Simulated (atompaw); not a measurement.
**Pseudopotential generation for protactinium: PAW (atompaw), LDA (PW92)**

Aim: build the potential from the settings below, then test how well it stands in for the atom: scattering, ghost states and the plane-wave cutoff that it needs.

Program: atompaw 4.2.0.5. Reference atom: LDA (PW92), scalar-relativistic, spherical and spin-unpolarised. All values are calculated.

**1. Settings**

The settings as typed:

```json
{
 "element": "protactinium (Pa, Z = 91)",
 "type": "PAW",
 "frozen core": "[Xe] 4f14",
 "valence charge": "23",
 "reference configuration": "5d10 5f2 6s2 6p6 6d1 7s1.75 7p0 (charge +0.25)",
 "partial waves": "6s (bound): rc 2.80 bohr; 7s (bound): rc 3.00 bohr; 6p (bound): rc 2.25 bohr; 7p (bound, empty): rc 3.00 bohr; 5d (bound): rc 1.35 bohr; 6d (bound): rc 3.00 bohr; 5f (bound): rc 1.45 bohr; 5f channel at 0.3 Ry: rc 3.00 bohr",
 "local potential": "bessel scheme, radius 2.80 bohr",
 "core correction": "smooth core density matched at 2.50 bohr",
 "augmentation charge": "besselshape compensation charge, radius 2.80 bohr; PAW radius 3.00 bohr; waves and projectors: custom polynom2 7 10 vanderbiltortho"
}
```

**2. The generation run**

The input, Pa.input:

```
Pa 91
LDA-PW scalarrelativistic loggrid 2001 logderivrange -9 5 351
7 7 6 5 0 0
7 0 1.75
7 1 0
6 2 1
5 3 2
0 0 0
c
c
c
c
c
v
v
c
c
c
c
v
v
c
c
v
v
c
v
3
3.00 2.80 2.80 2.50
n
n
n
y
0.3
n
custom polynom2 7 10 vanderbiltortho besselshape
bessel
2.80
3.00
2.25
3.00
1.35
3.00
1.45
3.00
PWSCFOUT
UPFDX 0.0125d0 UPFXMIN -7.d0 UPFZMESH 91.d0
END
```

On the command line:

```bash
$ atompaw < Pa.input > Pa.log
```

The output, the file Pa (summary file):

```text
 Completed calculations for Pa (AE)

 Exchange-correlation type: LDA, Perdew-Wang correlation

 Radial integration grid is logarithmic 
 r0 =   7.6178356E-05 h =   6.9322304E-03   n =      2001 rmax =   8.0000000E+01

 Scalar relativistic calculation

 AEatom converged in  34 iterations
   nz     =  91.00
   delta  =       2.279487059748E-14

 All Electron Orbital energies:         
  n  l      occupancy      energy
  1  0      2.0000000E+00 -8.3032757E+03
  2  0      2.0000000E+00 -1.5461633E+03
  3  0      2.0000000E+00 -3.8890674E+02
  4  0      2.0000000E+00 -9.8359966E+01
  5  0      2.0000000E+00 -2.1765759E+01
  6  0      2.0000000E+00 -3.4775806E+00
  7  0      1.7500000E+00 -4.0623424E-01
  2  1      6.0000000E+00 -1.2890241E+03
  3  1      6.0000000E+00 -3.1737033E+02
  4  1      6.0000000E+00 -7.4989995E+01
  5  1      6.0000000E+00 -1.4572888E+01
  6  1      6.0000000E+00 -1.7590866E+00
  7  1      0.0000000E+00 -1.6319950E-01
  3  2      1.0000000E+01 -2.5436647E+02
  4  2      1.0000000E+01 -5.1167148E+01
  5  2      1.0000000E+01 -6.9486849E+00
  6  2      1.0000000E+00 -2.7930017E-01
  4  3      1.4000000E+01 -2.5766493E+01
  5  3      2.0000000E+00 -2.8623106E-01

 Total energy
   Total                    :   -54384.43024405723554

 ---
 Completed calculations for Pa (SC)

 Exchange-correlation type: LDA, Perdew-Wang correlation

 Radial integration grid is logarithmic 
 r0 =   7.6178356E-05 h =   6.9322304E-03   n =      2001 rmax =   8.0000000E+01

 Scalar relativistic calculation

 SCatom converged in   6 iterations
   nz     =  91.00
   delta  =       3.102299500167E-17

 Valence Electron Orbital energies:         
  n  l      occupancy      energy
   6  0      2.0000000E+00 -3.4775806E+00
   7  0      1.7500000E+00 -4.0623424E-01
   6  1      6.0000000E+00 -1.7590866E+00
   7  1      0.0000000E+00 -1.6319950E-01
   5  2      1.0000000E+01 -6.9486849E+00
   6  2      1.0000000E+00 -2.7930017E-01
   5  3      2.0000000E+00 -2.8623106E-01

 Total energy
   Total                    :   -54384.43024407083431
   Valence                  :    -1245.92422606393234

 PAW parameters: 
       lmax =            3
         rc =    3.0133648230640806     
        irc =         1528
   rc_shape =    2.8115423656297582     
    rc_vloc =    2.8115423656297582     
    rc_core =    2.5163623655900049     
   Vloc: truncated form - Vps(r)=A.sin(qr)/r for r<rc
   Projector type: improved polynomial pseudization + Vanderbilt ortho.
   Bessel compensation charge shape zeroed at   2.8115E+00

 Number of basis functions     8
 No.   n  nodes  l      Energy         Cp coeff         Occ
  1    6    5    0   -0.3477581E+01  0.9133781E+02  0.2000000E+01
  2    7    6    0   -0.4062342E+00 -0.1774818E+03  0.1750000E+01
  3    6    4    1   -0.1759087E+01 -0.8144885E+00  0.6000000E+01
  4    7    5    1   -0.1631995E+00  0.3529002E+02  0.0000000E+00
  5    5    2    2   -0.6948685E+01 -0.1841680E+00  0.1000000E+02
  6    6    3    2   -0.2793002E+00 -0.6243013E+01  0.1000000E+01
  7    5    1    3   -0.2862311E+00 -0.3397266E+00  0.2000000E+01
  8  999    2    3    0.3000000E+00  0.2874845E+01  0.0000000E+00

 Eigenvalues of overlap operator (in the basis of projectors):
    1        4.27242594E-01
    2        5.23934018E-01
    3        1.44638764E+00
    4        7.78641206E+00
    5        1.91315043E+01
    6        7.52426618E+02
    7        1.54116665E+03
    8        9.68680548E+06

 Orbital leakage outside PAW augmentation regions
   orb  is_core?  %out_of_sphere
   1 0    T           0.00
   2 0    T           0.00
   3 0    T           0.00
   4 0    T          -0.00
   5 0    T           0.00
   6 0    F           0.67
   7 0    F          78.04
   2 1    T           0.00
   3 1    T           0.00
   4 1    T           0.00
   5 1    T           0.00
   6 1    F           5.05
   7 1    F          94.52
   3 2    T           0.00
   4 2    T           0.00
   5 2    F           0.00
   6 2    F          49.00
   4 3    T           0.00
   5 3    F           6.49

 Summary of PAW energies
   Total valence energy     :  -1245.92422474311229
   Smooth energy            :     80.74811659540519
   One center               :  -1326.67234133851753
   Smooth kinetic           :     55.50259626135595
   Vloc energy              :     27.38306461294310
   Smooth exch-corr         :    -13.69615198296102
   One-center xc            :   -884.50695658915549
```

Run time: 30 s. Hardware: 1 thread of Intel Xeon Platinum 8259CL at 2.50GHz, shared host.

Partial waves on a coarse radial grid (AE all-electron, PS pseudo):

```csv
r (bohr),6d AE,6d PS,7p AE,7p PS
0.115,-0.0950,0.0001,0.0623,-0.0001
0.231,0.1466,0.0008,-0.0732,-0.0004
0.346,0.1183,0.0026,-0.0491,-0.0009
0.462,-0.0650,0.0061,0.0656,-0.0016
0.577,-0.2125,0.0119,0.1272,-0.0025
0.692,-0.2687,0.0204,0.1142,-0.0034
0.808,-0.2435,0.0324,0.0528,-0.0045
0.923,-0.1660,0.0480,-0.0247,-0.0055
1.038,-0.0623,0.0678,-0.0978,-0.0065
1.154,0.0500,0.0923,-0.1558,-0.0072
1.269,0.1575,0.1214,-0.1937,-0.0075
1.385,0.2556,0.1556,-0.2126,-0.0072
1.500,0.3400,0.1942,-0.2141,-0.0059
1.615,0.4106,0.2371,-0.2016,-0.0034
1.731,0.4684,0.2840,-0.1778,0.0008
1.846,0.5134,0.3331,-0.1462,0.0072
1.962,0.5478,0.3836,-0.1086,0.0163
2.077,0.5724,0.4329,-0.0677,0.0286
2.192,0.5890,0.4790,-0.0249,0.0446
2.308,0.5989,0.5198,0.0189,0.0649
2.423,0.6031,0.5523,0.0620,0.0894
2.538,0.6026,0.5748,0.1039,0.1179
2.654,0.5983,0.5865,0.1445,0.1500
2.769,0.5909,0.5877,0.1827,0.1842
2.885,0.5810,0.5807,0.2190,0.2191
3.000,0.5693,0.5693,0.2525,0.2525
```

**3. Does it scatter like the atom?**

Taken from the files of the generation run. The phase is arctan(r·u′/u) with u = r·R, unwrapped, with energies in Ry. A pole is an energy at which the radial function vanishes at the test radius. The pseudo phase is shifted by a multiple of π to meet the all-electron one at the reference energy. Levels narrower than the energy grid can be missing from the poles. The last column is the largest difference on the grid between −1 and +1 Ry.

```tsv
channel	radius (bohr)	reference (Ry)	poles AE	poles PS	window around the reference with phases within 0.05 rad (Ry)	largest difference near zero (rad)
s	3.01	-0.41	-3.41, 2.52	-3.41, 1.16	below 0.0	0.158
p	3.01	-0.16	-1.49, 4.31	-1.49, 4.33	the whole range	0.001
d	3.01	-0.28	-6.94, 0.83	-6.94, 1.54	-0.6 to 0.3	0.076
f	3.01	-0.29	-0.14, 3.92	-0.14, 3.46	below 1.2	0.005
```

Phases (rad) along the scan:

```csv
E (Ry),s AE,s PS,f AE,f PS
-9.00,1.452,1.450,1.462,1.459
-8.52,1.448,1.446,1.459,1.456
-8.04,1.443,1.441,1.456,1.452
-7.56,1.438,1.435,1.452,1.449
-7.08,1.432,1.429,1.448,1.445
-6.60,1.426,1.423,1.444,1.440
-6.12,1.418,1.414,1.439,1.436
-5.64,1.409,1.404,1.434,1.430
-5.16,1.397,1.392,1.428,1.424
-4.68,1.381,1.374,1.421,1.417
-4.20,1.352,1.344,1.413,1.409
-3.72,1.227,1.213,1.404,1.400
-3.24,-1.688,-1.693,1.393,1.389
-2.76,-1.766,-1.775,1.379,1.375
-2.28,-1.811,-1.821,1.361,1.357
-1.80,-1.864,-1.874,1.335,1.331
-1.32,-1.944,-1.955,1.294,1.291
-0.84,-2.099,-2.106,1.204,1.201
-0.36,-2.511,-2.511,-0.215,-0.217
0.12,-3.601,-3.697,-1.758,-1.758
0.60,-4.277,-4.420,-1.923,-1.924
1.08,-4.500,-4.681,-2.171,-2.189
1.56,-4.605,-4.880,-2.941,-3.144
2.04,-4.667,-5.230,-4.079,-4.243
2.52,-4.712,-6.420,-4.444,-4.533
3.00,-4.749,-7.306,-4.585,-4.649
3.48,-4.784,-7.542,-4.662,-4.715
3.96,-4.822,-7.644,-4.716,-4.763
4.44,-4.868,-7.702,-4.762,-4.803
4.92,-4.936,-7.741,-4.808,-4.841
```

**4. Cutoff and ghost test in a Bessel basis**

This step uses the generator's waves and projectors in a separate script. Basis: spherical Bessel functions vanishing at 20 bohr, q² up to the cutoff; potential fixed at the reference.

All-electron valence levels (Ry): 6s -3.4776, 7s -0.4062, 6p -1.7591, 7p -0.1632, 5d -6.9487, 6d -0.2793, 5f -0.2862. The lowest levels of each channel (Ry) by cutoff; the last column sums, over occupied levels, occupation times the distance from the level at 400 Ry. A positive value at high cutoff is not a bound level.

```csv
cutoff (Ry),s #1,s #2,p #1,p #2,d #1,d #2,f #1,Σ f·Δε (mRy)
8,-3.4710,-0.4056,-1.7487,-0.1615,-3.0459,-0.2629,0.0567,39777.5
25,-3.4769,-0.4062,-1.7591,-0.1631,-6.8339,-0.2788,-0.2044,1285.2
50,-3.4775,-0.4062,-1.7591,-0.1632,-6.9056,-0.2793,-0.2463,482.5
100,-3.4776,-0.4062,-1.7591,-0.1632,-6.9173,-0.2793,-0.2578,342.4
180,-3.4776,-0.4062,-1.7591,-0.1632,-6.9272,-0.2793,-0.2665,225.7
400,-3.4776,-0.4062,-1.7591,-0.1632,-6.9463,-0.2793,-0.2837,0.0
```

The sum stays within 10 mRy only somewhere over 300 Ry and within 1 mRy only somewhere over 300 Ry. The sum leaves out empty levels, which can need more. Ghost test: no level below the all-electron spectrum of its channel (s, p, d, f tested).

**5. Summary of results**

| quantity | value |
| --- | --- |
| cutoffs for 10 and 1 mRy, occupied levels | over 300 Ry and over 300 Ry |
| bound ghosts | none found |
| largest phase difference near zero energy, channels read | 0.158 rad |
| lowest eigenvalue of the overlap (Bessel basis) | 0.310 (f) |
| share of valence orbitals outside the PAW sphere | 6s 1 %, 7s 78 %, 6p 5 %, 7p 95 %, 5d 0 %, 6d 49 %, 5f 6 % |
| UPF file | written |

What this shows: The potential is very hard: the looser tolerance needs over 300 Ry. The Bessel-basis test finds no level below the valence levels. Of the channels read, s scatters worst near zero energy, by up to 0.16 rad. In the s channel the atom's pole at 2.52 Ry sits lower, at 1.16 Ry, in the pseudo curve.
